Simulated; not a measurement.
# Nd2AlAs3: a trial structure relaxed, part 3 of 3

Aim: relax a trial structure of Nd2AlAs3 and see where it ends.

DFT PBE, scalar-relativistic, plane waves, PAW; 4f electrons in the core of a trivalent norm-conserving potential.

### Step 5. Relaxation repeated from the relaxed cell

input.yaml reads:

```yaml
crystal:
  lattice:
    - [5.892158164, 0.0, 0.0]
    - [-2.946079082, 5.1027586531, 0.0]
    - [0.0, 0.0, 5.0228468111]
  atoms:
    - { symbol: Nd, position: [0.3333333333, 0.6666666667, 0.0] }
    - { symbol: Nd, position: [0.6666666667, 0.3333333333, 0.0] }
    - { symbol: Al, position: [0.0, 0.0, 0.0] }
    - { symbol: As, position: [0.5, 0.0, 0.5] }
    - { symbol: As, position: [0.5, 0.5, 0.5] }
    - { symbol: As, position: [0.0, 0.5, 0.5] }
basis:
  ecutwfc: 660
kpoints:
  mp_grid: { grid: [6, 6, 8] }
hamiltonian:
  xc: pbe
  pseudopotentials:
    kind: paw
    paw: { Nd: "pseudopotentials/pbe/nc/lanthanide_3plus/Nd.nc.paw" }
scf:
  occupations: { method: gaussian, width: 0.1 }
output:
  forces: true
  stress: true
  eigenvalues: true
  write_density: true
  write_potential: true
  elf: true
  volumetric_format: npy
relax:
  adjacent_minimum: "off"
  f_tol: 0.01
  max_steps: 80
  cell: { stress_tol: 0.05 }
```

On the command line:

```
> dft run input.yaml --threads 1 --pin off --max-ram 2560MiB --backend cpu --events-out ev --progress --plain --runs-dir out
```

Standard output, shortened:

```text
Warning: RAYON_NUM_THREADS=1 ignored (pool sized by the plan → 1); use --threads N
Nd: read from a norm-conserving record beside PAW files; such a site has no one-centre terms, and under a hybrid no exact exchange with its core (scaled_semilocal), whatever hamiltonian.pseudopotentials.frozen_core_exchange says
[...]
Pseudopotentials: kind: paw
Pseudopotential: Nd, nc, valence charge 11, recommended cutoff 653.07327 eV (normal), <dir>
[...]
  cell:  # Å, volume = 151.0182 Å³
    - [5.892158163976977, 0.0, 0.0]
    - [-2.9460790819884886, 5.102758653119938, 0.0]
    - [0.0, 0.0, 5.0228468111]
  atoms:
    - { symbol: Nd, position: [0.3333333333333333, 0.6666666666666667, 0.0] }
    - { symbol: Nd, position: [0.6666666666666666, 0.3333333333333333, 0.0] }
    - { symbol: Al, position: [0.0, 0.0, 0.0] }
    - { symbol: As, position: [0.49999999999999994, 0.0, 0.5] }
    - { symbol: As, position: [0.5, 0.5, 0.5] }
    - { symbol: As, position: [2.7755575615628914e-17, 0.5, 0.5] }
```

It took 2 min on 1 thread of Intel Xeon at 2.50GHz (Skylake/Cascade Lake), shared host; peak memory 0.68 GiB.

Step by step:

| step | E - E(step 1) (eV/cell) | largest force component (eV/Å) | pressure (GPa) | volume (Å³) |
| --- | --- | --- | --- | --- |
| 1 | 0.0000 | 0.0000 | 0.00 | 151.02 |
| 2 | 0.0000 | 0.0000 | 0.00 | 151.02 |

Step 1 is the start. Step 2 repeats the geometry before it on a plane-wave basis chosen anew for that cell, so its energy need not be comparable with the rows above.

|  | before | after | change |
| --- | --- | --- | --- |
| a (Å) | 5.892 | 5.892 | 0.0 % |
| b (Å) | 5.892 | 5.892 | 0.0 % |
| c (Å) | 5.023 | 5.023 | 0.0 % |
| volume (Å³/atom) | 25.17 | 25.17 | 0.0 % |
| shortest distance (Å) | 2.946 | 2.946 | 0.0 % |
| space group (0.01 Å) | P6/mmm | P6/mmm | same |

The run keeps the 24 symmetry operations of the start, so it could not have lowered the symmetry.

Density in a lattice plane of the grid's cell (edges 5.89 and 5.89 Å, at 0.000 of the third edge), which holds Nd and Al.

Ten even steps from ' ' (0.07 e/Å³) to '@' (2.04 e/Å³):
```
                                                
                    ......                      
              ..::======--..                    
            ::==%%@@@@%%++::                    
          ::**@@%%##@@@@**::                    
        ::**@@**..::##@@++..                    
      ..==@@##::..==@@##--                      
      ::**@@%%++**@@%%--..                      
      ::++@@@@@@@@**--..          ..::::....    
      ..--++**++--..          ..--++**++--..    
      ....::::..          ..--**@@@@@@@@++::    
                        ..--%%@@**++%%@@**::    
                        --##@@==..::##@@==..    
                      ..++@@##::..**@@**::      
                      ::**@@@@##%%@@**::        
                      ::++%%@@@@%%==::          
                      ..--======::..            
                        ......                  
                                                
                                                
```
Columns run along the first of these edges and rows up along the second, over one cell in 24 and 20 even steps from the bottom left corner. Atoms in the plane (fractional): Nd at (0.33, 0.67), Nd at (0.67, 0.33), Al at (0.00, 0.00).

ELF in the same plane.

Ten even steps from ' ' (0.02) to '@' (0.89):
```
==::**@@@@%%**--..............::--**%%@@@@++..--
--##@@@@%%++::....::------::....--**@@@@@@**::..
@@@@@@##==::::--**##%%%%##==::..--**@@@@@@@@%%%%
@@@@##==..::++%%@@@@@@@@@@**--..--**%%@@@@@@@@@@
%%**--::::**@@@@**++##@@@@**::..--**%%%%@@@@@@%%
++--..::**@@%%==    ++@@@@++::..--++************
::....==%%@@**    ::##@@##::....::::::::::::::--
....::**@@@@**--==%%@@##--......................
    ::**@@@@@@%%@@@@##--..  ....--==++++==--....
    ::++%%@@@@@@%%++::      ::++%%@@@@@@%%++::  
  ....--==++++==--....  ..--##@@@@%%@@@@@@**::  
........................--##@@%%==--**@@@@**::..
::--::::::::::::::....::##@@##::    **@@%%==....
++************++--..::++@@@@++    ==%%@@**::..--
%%%%@@@@@@%%%%**--..::**@@@@##++**@@@@**::::--**
@@@@@@@@@@@@%%**--..--**@@@@@@@@@@%%++::..==##@@
@@%%%%@@@@@@@@**--..::==##%%%%##**--::::==##@@@@
--..::**@@@@@@**--....::------::....::++%%@@@@##
==--..++@@@@%%**--::..............--**%%@@@@**::
%%**::##@@@@%%++--....      ....--++%%@@@@##::**
```
Columns run along the first of these edges and rows up along the second, over one cell in 24 and 20 even steps from the bottom left corner. Atoms in the plane (fractional): Nd at (0.33, 0.67), Nd at (0.67, 0.33), Al at (0.00, 0.00).

Both are smooth fields of the valence electrons: close to the nuclei they are not physical.

Maxima of ELF outside the ion cores: 0.89 beside Al, off the lines to its neighbours, 1.0 Å from Al; 0.80 beside As, off the lines to its neighbours, 1.2 Å from As.

### Step 6. Variant: ecutwfc 200 eV, xc_grid 1, mp_grid.grid [9, 9, 12]

Changes to input.yaml since step 5:

```diff
@@ -13,5 +13,6 @@
 basis:
-  ecutwfc: 660
+  ecutwfc: "200 eV"
+  xc_grid: 1
 kpoints:
-  mp_grid: { grid: [6, 6, 8] }
+  mp_grid: { grid: [9, 9, 12] }
 hamiltonian:
@@ -25,12 +26,3 @@
   forces: true
+  eigenvalues: true
   stress: true
-  eigenvalues: true
-  write_density: true
-  write_potential: true
-  elf: true
-  volumetric_format: npy
-relax:
-  adjacent_minimum: "off"
-  f_tol: 0.01
-  max_steps: 80
-  cell: { stress_tol: 0.05 }
```

On the command line:

```
> dft run input.yaml --threads 1 --pin off --max-ram 2560MiB --backend cpu --events-out ev --progress --plain --runs-dir out
```

Standard output, shortened:

```text
Warning: basis.ecutwfc = 200 eV is below the records' recommended 653.07327 eV, and the density's cutoff is lower with it unless basis.ecutrho_ratio is high enough to keep the records' density cutoff: compare with a run at a higher cutoff
Warning: basis.ecutrho_ratio 4 (ecutrho = 800 eV, dense FFT grid 30×30×24): the grid does not resolve the core-correction charge of Al (measure 0.09 e/Å^2.5); warned from 0.08. The energy and each atom's force then go with where the atoms sit on the grid: on a 12-atom cubic HfO2 cell [...]
Warning: RAYON_NUM_THREADS=1 ignored (pool sized by the plan → 1); use --threads N
[...]
Free energy (F): -17159.866372 eV
[...]
E sigma→0 (E₀):  -17159.859402 eV
Entropy (-TS):   -0.013939 eV (-2.323 meV/atom)
Fermi energy:    10.036673 eV
[...]
--- Forces (eV/Å), atoms counted from 1 ---
  atom   1  Nd     0.00000000    -0.00000000     0.00000000
  atom   2  Nd    -0.00000000     0.00000000    -0.00000000
  atom   3  Al     0.00000000     0.00000000     0.00000000
  atom   4  As    -0.00000000     0.00000000     0.00000000
  atom   5  As     0.00000000    -0.00000000     0.00000000
  atom   6  As    -0.00000000    -0.00000000     0.00000000
[...]
--- Stress (GPa, compression-positive) ---
       -1.198476      -0.000000       0.000000
       -0.000000      -1.198476      -0.000000
        0.000000      -0.000000      -1.734823
  P = ⅓ Tr σ = -1.3773 GPa (-13.773 kbar)
--- Band table (eV; the first three rows and the last of 84) ---
[...]
```

Run time: 24 s. Hardware: 1 thread of Intel Xeon at 2.50GHz (Skylake/Cascade Lake), shared host; peak memory 0.4 GiB.

```tsv
run	ending	energy change	pressure (GPa)	gap (eV)	force (eV/Å)	cycles	time
step 5	converged	0	0.0	0.00	0.00	-	2 min
variant	converged	+4.82 eV/atom	-1.4	0.00	0.00	9	24 s
```

Changing the cutoff, numerical grids and k-point mesh moves the energy by +4.82 eV/atom, and the pressure goes from 0.0 to -1.4 GPa. More than one kind of setting changed, and this run alone doesn't tell their shares apart. The log warns that the cutoff is under what these potentials recommend, so the shift holds truncation error. The variant is not converged in its settings.

### Step 7. Outcome

The summary covers parts 1 to 3. Changes of volume or cell count from the first structure of part 1.

```
                              quantity                                                                       value
symmetry at the end (tolerance 0.05 Å)                                                space group P6/mmm (No. 191)
                     conventional cell  a = 5.892 Å, b = 5.892 Å, c = 5.023 Å, α = 90.00°, β = 90.00°, γ = 120.00°
                                volume                                                               25.17 Å³/atom
              energy over the elements                                                               -0.48 eV/atom
                       gap on the mesh                                                                none (metal)
```

What this shows: The space group P6/mmm (No. 191) is kept, and the volume per atom grows by 14.1 % from the first guess. It lies below the elements, which doesn't yet make it stable: competing phases were not computed in this session. No finished test with a distortion of lower symmetry is shown, so the end may be a saddle point. The runs treat Nd without spin-orbit coupling. The lanthanide's 4f electrons sit in the core of its potential, so it is trivalent by construction and shows no f bands or moments.

